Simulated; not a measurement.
# C4H6F3NO: geometry at several levels, part 2 of 3

Aim: geometry at several levels, for C4H6F3NO, with the cost of each level.

Gaussian bases.

### Step 4. Relaxation, HF/6-31G*

input.yaml reads:

```yaml
crystal:
  periodic: [false, false, false]
  atoms:
    - { symbol: C, position_ang: [-2.62958079, 0.89490091, 0.33715509] }
    - { symbol: "N", position_ang: [-1.45350707, 0.06839659, 0.11471749] }
    - { symbol: C, position_ang: [-1.71583654, -1.32468174, -0.20716347] }
    - { symbol: C, position_ang: [-0.22670336, 0.67606615, 0.18508968] }
    - { symbol: O, position_ang: [-0.04756124, 1.86047646, 0.44272754] }
    - { symbol: C, position_ang: [1.01803281, -0.22170534, -0.0909852] }
    - { symbol: F, position_ang: [2.1310065, 0.50661652, -0.01095701] }
    - { symbol: F, position_ang: [0.96700454, -0.77873137, -1.33002047] }
    - { symbol: F, position_ang: [1.11390492, -1.23642826, 0.81000223] }
    - { symbol: H, position_ang: [-3.27918527, 0.901272, -0.56484045] }
    - { symbol: H, position_ang: [-2.2955181, 1.92419328, 0.55827817] }
    - { symbol: H, position_ang: [-3.22394355, 0.50456198, 1.19106061] }
    - { symbol: H, position_ang: [-2.24382085, -1.40987068, -1.1829707] }
    - { symbol: H, position_ang: [-2.36879781, -1.7721918, 0.5732488] }
    - { symbol: H, position_ang: [-0.79076419, -1.9195747, -0.2579123] }
basis:
  gaussian: { orbitals: "6-31G*" }
hamiltonian:
  xc: hf
relax:
  f_tol: 0.004
  max_steps: 150
```

Launch:

```sh
dft run input.yaml --threads 4 --pin off --max-ram 10240MiB --backend cpu --events-out ev --progress --plain --runs-dir out
```

Standard output:

```text
Warning: RAYON_NUM_THREADS=4 ignored (pool sized by the plan → 4); use --threads N
The last accepted step is kept in <dir> (removed where the run ends without a failure and the disk answers)
Engine: dft, aarch64-unknown-linux-gnu
Functional definition: HF
  exchange = exact_x
  correlation = 0
1573 factors; integrals over basis functions are off by at most 4.0e-4 eV
mean field evaluation 1: about -15845.8155 eV, gradient 5.9e1 eV
mean field evaluation 2: about -15845.9656 eV, gradient 5.9e1 eV
mean field evaluation 4: about -15852.9853 eV, gradient 6.1e0 eV
mean field evaluation 8: about -15853.1124 eV, gradient 6.2e-1 eV
mean field -15853.11576108 eV, -582.5912585918 hartree, gradient 2.5e-5 eV, S^2 0.000000; 0 other end points of the search recorded, 0 dependent functions left out
the calculation of the forces begins
reference -15853.11576108 eV, -582.5912585918 hartree; 36, 36 occupied and 111, 111 virtual orbitals, 1573 factors
relax step   1: F+E_penalty+E_count = -15853.11576108 eV  Δ(F+E_penalty+E_count) = +0.000e0 eV  max|allowed force component| = 3.041e0 eV/Å  Δτ_max = 0.0000 Å  (39 SCF iters, accepted)
these checks for a lower state are left out or cut short: starts, cluster_reference, orbital_swaps, neighbouring_geometries, increment
1573 factors; integrals over basis functions are off by at most 3.7e-4 eV
mean field evaluation 16: about -15853.1604 eV, gradient 4.1e-2 eV
mean field -15853.36237450 eV, -582.6003214678 hartree, gradient 1.6e-5 eV, S^2 0.000000; 0 other end points of the search recorded, 0 dependent functions left out
the calculation of the forces begins
reference -15853.36237450 eV, -582.6003214678 hartree; 36, 36 occupied and 111, 111 virtual orbitals, 1573 factors
relax step   2: F+E_penalty+E_count = -15853.36237450 eV  Δ(F+E_penalty+E_count) = -2.466e-1 eV  max|allowed force component| = 5.429e-1 eV/Å  Δτ_max = 0.0472 Å  (36 SCF iters, accepted)
these checks for a lower state are left out or cut short: starts, cluster_reference, orbital_swaps, neighbouring_geometries, increment
1573 factors; integrals over basis functions are off by at most 3.6e-4 eV
mean field -15853.37742715 eV, -582.6008746427 hartree, gradient 2.3e-5 eV, S^2 0.000000; 0 other end points of the search recorded, 0 dependent functions left out
the calculation of the forces begins
reference -15853.37742715 eV, -582.6008746427 hartree; 36, 36 occupied and 111, 111 virtual orbitals, 1573 factors
relax step   3: F+E_penalty+E_count = -15853.37742715 eV  Δ(F+E_penalty+E_count) = -1.505e-2 eV  max|allowed force component| = 7.751e-2 eV/Å  Δτ_max = 0.0190 Å  (35 SCF iters, accepted)
these checks for a lower state are left out or cut short: starts, cluster_reference, orbital_swaps, neighbouring_geometries, increment
1573 factors; integrals over basis functions are off by at most 3.6e-4 eV
mean field evaluation 32: about -15853.3777 eV, gradient 5.8e-4 eV
mean field -15853.37765498 eV, -582.6008830153 hartree, gradient 1.9e-5 eV, S^2 0.000000; 0 other end points of the search recorded, 0 dependent functions left out
the calculation of the forces begins
reference -15853.37765498 eV, -582.6008830153 hartree; 36, 36 occupied and 111, 111 virtual orbitals, 1573 factors
relax step   4: F+E_penalty+E_count = -15853.37765498 eV  Δ(F+E_penalty+E_count) = -2.278e-4 eV  max|allowed force component| = 2.344e-2 eV/Å  Δτ_max = 0.0048 Å  (29 SCF iters, accepted)
these checks for a lower state are left out or cut short: starts, cluster_reference, orbital_swaps, neighbouring_geometries, increment
1573 factors; integrals over basis functions are off by at most 3.6e-4 eV
mean field -15853.37768214 eV, -582.6008840134 hartree, gradient 2.0e-5 eV, S^2 0.000000; 0 other end points of the search recorded, 0 dependent functions left out
the calculation of the forces begins
reference -15853.37768214 eV, -582.6008840134 hartree; 36, 36 occupied and 111, 111 virtual orbitals, 1573 factors
relax step   5: F+E_penalty+E_count = -15853.37768214 eV  Δ(F+E_penalty+E_count) = -2.716e-5 eV  max|allowed force component| = 7.204e-3 eV/Å  Δτ_max = 0.0015 Å  (27 SCF iters, accepted)
these checks for a lower state are left out or cut short: starts, cluster_reference, orbital_swaps, neighbouring_geometries, increment
1573 factors; integrals over basis functions are off by at most 3.6e-4 eV
mean field -15853.37769469 eV, -582.6008844745 hartree, gradient 1.9e-5 eV, S^2 0.000000; 0 other end points of the search recorded, 0 dependent functions left out
the calculation of the forces begins
reference -15853.37769469 eV, -582.6008844745 hartree; 36, 36 occupied and 111, 111 virtual orbitals, 1573 factors
relax step   6: F+E_penalty+E_count = -15853.37769469 eV  Δ(F+E_penalty+E_count) = -1.255e-5 eV  max|allowed force component| = 7.974e-3 eV/Å  Δτ_max = 0.0016 Å  (27 SCF iters, accepted)
these checks for a lower state are left out or cut short: starts, cluster_reference, orbital_swaps, neighbouring_geometries, increment
1573 factors; integrals over basis functions are off by at most 3.6e-4 eV
mean field -15853.37773260 eV, -582.6008858678 hartree, gradient 2.1e-5 eV, S^2 0.000000; 0 other end points of the search recorded, 0 dependent functions left out
the calculation of the forces begins
reference -15853.37773260 eV, -582.6008858678 hartree; 36, 36 occupied and 111, 111 virtual orbitals, 1573 factors
relax step   7: F+E_penalty+E_count = -15853.37773260 eV  Δ(F+E_penalty+E_count) = -3.791e-5 eV  max|allowed force component| = 2.277e-2 eV/Å  Δτ_max = 0.0072 Å  (28 SCF iters, accepted)
these checks for a lower state are left out or cut short: starts, cluster_reference, orbital_swaps, neighbouring_geometries, increment
1573 factors; integrals over basis functions are off by at most 3.6e-4 eV
mean field -15853.37779867 eV, -582.6008882956 hartree, gradient 2.4e-5 eV, S^2 0.000000; 0 other end points of the search recorded, 0 dependent functions left out
the calculation of the forces begins
reference -15853.37779867 eV, -582.6008882956 hartree; 36, 36 occupied and 111, 111 virtual orbitals, 1573 factors
relax step   8: F+E_penalty+E_count = -15853.37779867 eV  Δ(F+E_penalty+E_count) = -6.606e-5 eV  max|allowed force component| = 3.901e-2 eV/Å  Δτ_max = 0.0160 Å  (36 SCF iters, accepted)
these checks for a lower state are left out or cut short: starts, cluster_reference, orbital_swaps, neighbouring_geometries, increment
1573 factors; integrals over basis functions are off by at most 3.5e-4 eV
mean field evaluation 64: about -15853.3779 eV, gradient 1.8e-3 eV
mean field -15853.37788446 eV, -582.6008914484 hartree, gradient 1.5e-5 eV, S^2 0.000000; 0 other end points of the search recorded, 0 dependent functions left out
the calculation of the forces begins
reference -15853.37788446 eV, -582.6008914484 hartree; 36, 36 occupied and 111, 111 virtual orbitals, 1573 factors
relax step   9: F+E_penalty+E_count = -15853.37788446 eV  Δ(F+E_penalty+E_count) = -8.579e-5 eV  max|allowed force component| = 5.551e-2 eV/Å  Δτ_max = 0.0381 Å  (36 SCF iters, accepted)
these checks for a lower state are left out or cut short: starts, cluster_reference, orbital_swaps, neighbouring_geometries, increment
1573 factors; integrals over basis functions are off by at most 3.5e-4 eV
mean field -15853.37798467 eV, -582.6008951310 hartree, gradient 1.6e-5 eV, S^2 0.000000; 0 other end points of the search recorded, 0 dependent functions left out
the calculation of the forces begins
reference -15853.37798467 eV, -582.6008951310 hartree; 36, 36 occupied and 111, 111 virtual orbitals, 1573 factors
relax step  10: F+E_penalty+E_count = -15853.37798467 eV  Δ(F+E_penalty+E_count) = -1.002e-4 eV  max|allowed force component| = 3.488e-2 eV/Å  Δτ_max = 0.0037 Å  (27 SCF iters, accepted)
these checks for a lower state are left out or cut short: starts, cluster_reference, orbital_swaps, neighbouring_geometries, increment
1573 factors; integrals over basis functions are off by at most 3.5e-4 eV
mean field -15853.37820476 eV, -582.6009032192 hartree, gradient 2.5e-5 eV, S^2 0.000000; 0 other end points of the search recorded, 0 dependent functions left out
the calculation of the forces begins
reference -15853.37820476 eV, -582.6009032192 hartree; 36, 36 occupied and 111, 111 virtual orbitals, 1573 factors
relax step  11: F+E_penalty+E_count = -15853.37820476 eV  Δ(F+E_penalty+E_count) = -2.201e-4 eV  max|allowed force component| = 5.542e-3 eV/Å  Δτ_max = 0.0186 Å  (36 SCF iters, accepted)
these checks for a lower state are left out or cut short: starts, cluster_reference, orbital_swaps, neighbouring_geometries, increment
1573 factors; integrals over basis functions are off by at most 3.5e-4 eV
mean field -15853.37838936 eV, -582.6009100031 hartree, gradient 1.5e-5 eV, S^2 0.000000; 0 other end points of the search recorded, 0 dependent functions left out
the calculation of the forces begins
reference -15853.37838936 eV, -582.6009100031 hartree; 36, 36 occupied and 111, 111 virtual orbitals, 1573 factors
relax step  12: F+E_penalty+E_count = -15853.37838936 eV  Δ(F+E_penalty+E_count) = -1.846e-4 eV  max|allowed force component| = 3.808e-2 eV/Å  Δτ_max = 0.0503 Å  (35 SCF iters, accepted)
these checks for a lower state are left out or cut short: starts, cluster_reference, orbital_swaps, neighbouring_geometries, increment
1573 factors; integrals over basis functions are off by at most 3.5e-4 eV
mean field -15853.37814430 eV, -582.6009009974 hartree, gradient 2.6e-5 eV, S^2 0.000000; 0 other end points of the search recorded, 0 dependent functions left out
the calculation of the forces begins
reference -15853.37814430 eV, -582.6009009974 hartree; 36, 36 occupied and 111, 111 virtual orbitals, 1573 factors
relax step  13: F+E_penalty+E_count = -15853.37814430 eV  Δ(F+E_penalty+E_count) = +2.451e-4 eV  max|allowed force component| = 1.106e-1 eV/Å  Δτ_max = 0.0269 Å  (36 SCF iters, rejected (line search))
these checks for a lower state are left out or cut short: starts, cluster_reference, orbital_swaps, neighbouring_geometries, increment
1573 factors; integrals over basis functions are off by at most 3.5e-4 eV
mean field evaluation 96: about -15853.3779 eV, gradient 5.5e-1 eV
mean field -15853.37851885 eV, -582.6009147619 hartree, gradient 2.4e-5 eV, S^2 0.000000; 0 other end points of the search recorded, 0 dependent functions left out
the calculation of the forces begins
reference -15853.37851885 eV, -582.6009147619 hartree; 36, 36 occupied and 111, 111 virtual orbitals, 1573 factors
relax step  14: F+E_penalty+E_count = -15853.37851885 eV  Δ(F+E_penalty+E_count) = -1.295e-4 eV  max|allowed force component| = 2.566e-2 eV/Å  Δτ_max = 0.0111 Å  (36 SCF iters, accepted)
these checks for a lower state are left out or cut short: starts, cluster_reference, orbital_swaps, neighbouring_geometries, increment
1573 factors; integrals over basis functions are off by at most 3.4e-4 eV
mean field -15853.37857968 eV, -582.6009169974 hartree, gradient 2.4e-5 eV, S^2 0.000000; 0 other end points of the search recorded, 0 dependent functions left out
the calculation of the forces begins
reference -15853.37857968 eV, -582.6009169974 hartree; 36, 36 occupied and 111, 111 virtual orbitals, 1573 factors
relax step  15: F+E_penalty+E_count = -15853.37857968 eV  Δ(F+E_penalty+E_count) = -6.083e-5 eV  max|allowed force component| = 1.838e-2 eV/Å  Δτ_max = 0.0173 Å  (36 SCF iters, accepted)
these checks for a lower state are left out or cut short: starts, cluster_reference, orbital_swaps, neighbouring_geometries, increment
1573 factors; integrals over basis functions are off by at most 3.4e-4 eV
mean field -15853.37861503 eV, -582.6009182964 hartree, gradient 2.4e-5 eV, S^2 0.000000; 0 other end points of the search recorded, 0 dependent functions left out
the calculation of the forces begins
reference -15853.37861503 eV, -582.6009182964 hartree; 36, 36 occupied and 111, 111 virtual orbitals, 1573 factors
relax step  16: F+E_penalty+E_count = -15853.37861503 eV  Δ(F+E_penalty+E_count) = -3.535e-5 eV  max|allowed force component| = 9.146e-3 eV/Å  Δτ_max = 0.0136 Å  (36 SCF iters, accepted)
these checks for a lower state are left out or cut short: starts, cluster_reference, orbital_swaps, neighbouring_geometries, increment
1573 factors; integrals over basis functions are off by at most 3.4e-4 eV
mean field -15853.37862210 eV, -582.6009185562 hartree, gradient 1.4e-5 eV, S^2 0.000000; 0 other end points of the search recorded, 0 dependent functions left out
the calculation of the forces begins
reference -15853.37862210 eV, -582.6009185562 hartree; 36, 36 occupied and 111, 111 virtual orbitals, 1573 factors
relax step  17: F+E_penalty+E_count = -15853.37862210 eV  Δ(F+E_penalty+E_count) = -7.069e-6 eV  max|allowed force component| = 1.937e-3 eV/Å  Δτ_max = 0.0046 Å  (27 SCF iters, accepted)
1573 factors; integrals over basis functions are off by at most 3.4e-4 eV
mean field evaluation 128: about -15853.3694 eV, gradient 5.7e-1 eV
mean field -15853.37862210 eV, -582.6009185562 hartree, gradient 1.4e-5 eV, S^2 0.000000; 1 other end points of the search recorded, 0 dependent functions left out
the calculation of the forces begins
reference -15853.37862210 eV, -582.6009185562 hartree; 36, 36 occupied and 111, 111 virtual orbitals, 1573 factors
Total energy: -15853.37862210 eV, -582.6009185562 hartree
Atom 0 at    -2.616786     0.885004     0.363818 Å, force     0.000803    -0.000198    -0.000077 eV/Å
Atom 1 at    -1.436078     0.058682     0.171152 Å, force    -0.001535    -0.000363    -0.000350 eV/Å
Atom 2 at    -1.710426    -1.321448    -0.196484 Å, force     0.000283     0.000212     0.000509 eV/Å
Atom 3 at    -0.233452     0.662933     0.169433 Å, force    -0.000558    -0.001726     0.001206 eV/Å
Atom 4 at    -0.046412     1.823871     0.380288 Å, force     0.000308     0.000143    -0.001202 eV/Å
Atom 5 at     1.004016    -0.213064    -0.112388 Å, force     0.001579     0.000225    -0.001390 eV/Å
Atom 6 at     2.090051     0.509565    -0.097792 Å, force    -0.001560    -0.001145     0.000152 eV/Å
Atom 7 at     0.916738    -0.795160    -1.299110 Å, force     0.000718     0.001015     0.001756 eV/Å
Atom 8 at     1.135976    -1.167157     0.796743 Å, force    -0.000359     0.000982    -0.000683 eV/Å
Atom 9 at    -3.188175     0.947707    -0.557423 Å, force     0.000259     0.000547     0.000822 eV/Å
Atom 10 at    -2.321590     1.874533     0.665849 Å, force    -0.000311    -0.000823    -0.000111 eV/Å
Atom 11 at    -3.244221     0.446090     1.131051 Å, force     0.000304     0.000085    -0.000754 eV/Å
Atom 12 at    -2.075431    -1.384117    -1.216770 Å, force     0.000685     0.000006     0.001860 eV/Å
Atom 13 at    -2.475751    -1.705190     0.466272 Å, force     0.001322     0.000256    -0.001019 eV/Å
Atom 14 at    -0.843731    -1.948949    -0.097209 Å, force    -0.001937     0.000783    -0.000717 eV/Å
Dipole moment:    -0.710299    -0.513402    -0.070605 e Å
```

Wall time 39 s (4 threads of Arm Neoverse V1, shared host); peak memory 0.43 GiB.

Relaxation path:

| step | energy from step 1 (eV) | largest force component (eV/Å) |
| --- | --- | --- |
| 1 | 0.0000 | 3.0405 |
| 2 | -0.2466 | 0.5429 |
| 3 | -0.2617 | 0.0775 |
| 4 | -0.2619 | 0.0234 |
| 5 | -0.2619 | 0.0072 |
| 6 | -0.2619 | 0.0080 |
| 7 | -0.2620 | 0.0228 |
| 8 | -0.2620 | 0.0390 |
| 9 | -0.2621 | 0.0555 |
| 10 | -0.2622 | 0.0349 |
| 11 | -0.2624 | 0.0055 |
| 12 | -0.2626 | 0.0381 |
| 13 | -0.2624 | 0.1106 |
| 14 | -0.2628 | 0.0257 |
| 15 | -0.2628 | 0.0184 |
| 16 | -0.2629 | 0.0091 |
| 17 | -0.2629 | 0.0019 |

Step 1 is the start. Step 13 was tried and not accepted.

Before: Bond lengths: C1–N2 1.455 Å, N2–C3 1.454 Å, N2–C4 1.371 Å, C4–O5 1.225 Å, C4–C6 1.559 Å, C6–F7 1.333 Å, C6–F8 1.359 Å, C6–F9 1.360 Å, C1–H10 1.112 Å, C1–H11 1.105 Å, C1–H12 1.111 Å, C3–H13 1.113 Å, C3–H14 1.112 Å, C3–H15 1.101 Å. Angles (14 of 24 angles, heavy atoms first): C1–N2–C3 115.6°, C1–N2–C4 117.6°, C3–N2–C4 126.7°, N2–C4–O5 124.8°, N2–C4–C6 116.7°, O5–C4–C6 118.5°, C4–C6–F7 110.0°, C4–C6–F8 111.5°, C4–C6–F9 111.6°, F7–C6–F8 108.1°, F7–C6–F9 108.0°, F8–C6–F9 107.5°, N2–C1–H10 110.6°, N2–C1–H11 108.4°.

After: Bond lengths: C1–N2 1.454 Å, N2–C3 1.454 Å, N2–C4 1.346 Å, C4–O5 1.195 Å, C4–C6 1.542 Å, C6–F7 1.305 Å, C6–F8 1.325 Å, C6–F9 1.324 Å, C1–H10 1.086 Å, C1–H11 1.076 Å, C1–H12 1.084 Å, C3–H13 1.085 Å, C3–H14 1.083 Å, C3–H15 1.075 Å. Angles (14 of 24 angles, heavy atoms first): C1–N2–C3 114.8°, C1–N2–C4 118.1°, C3–N2–C4 126.5°, N2–C4–O5 125.2°, N2–C4–C6 117.5°, O5–C4–C6 117.3°, C4–C6–F7 110.6°, C4–C6–F8 111.1°, C4–C6–F9 111.3°, F7–C6–F8 108.0°, F7–C6–F9 108.0°, F8–C6–F9 107.8°, N2–C1–H10 110.3°, N2–C1–H11 109.7°.

(Part 2 of 3 ends here.)
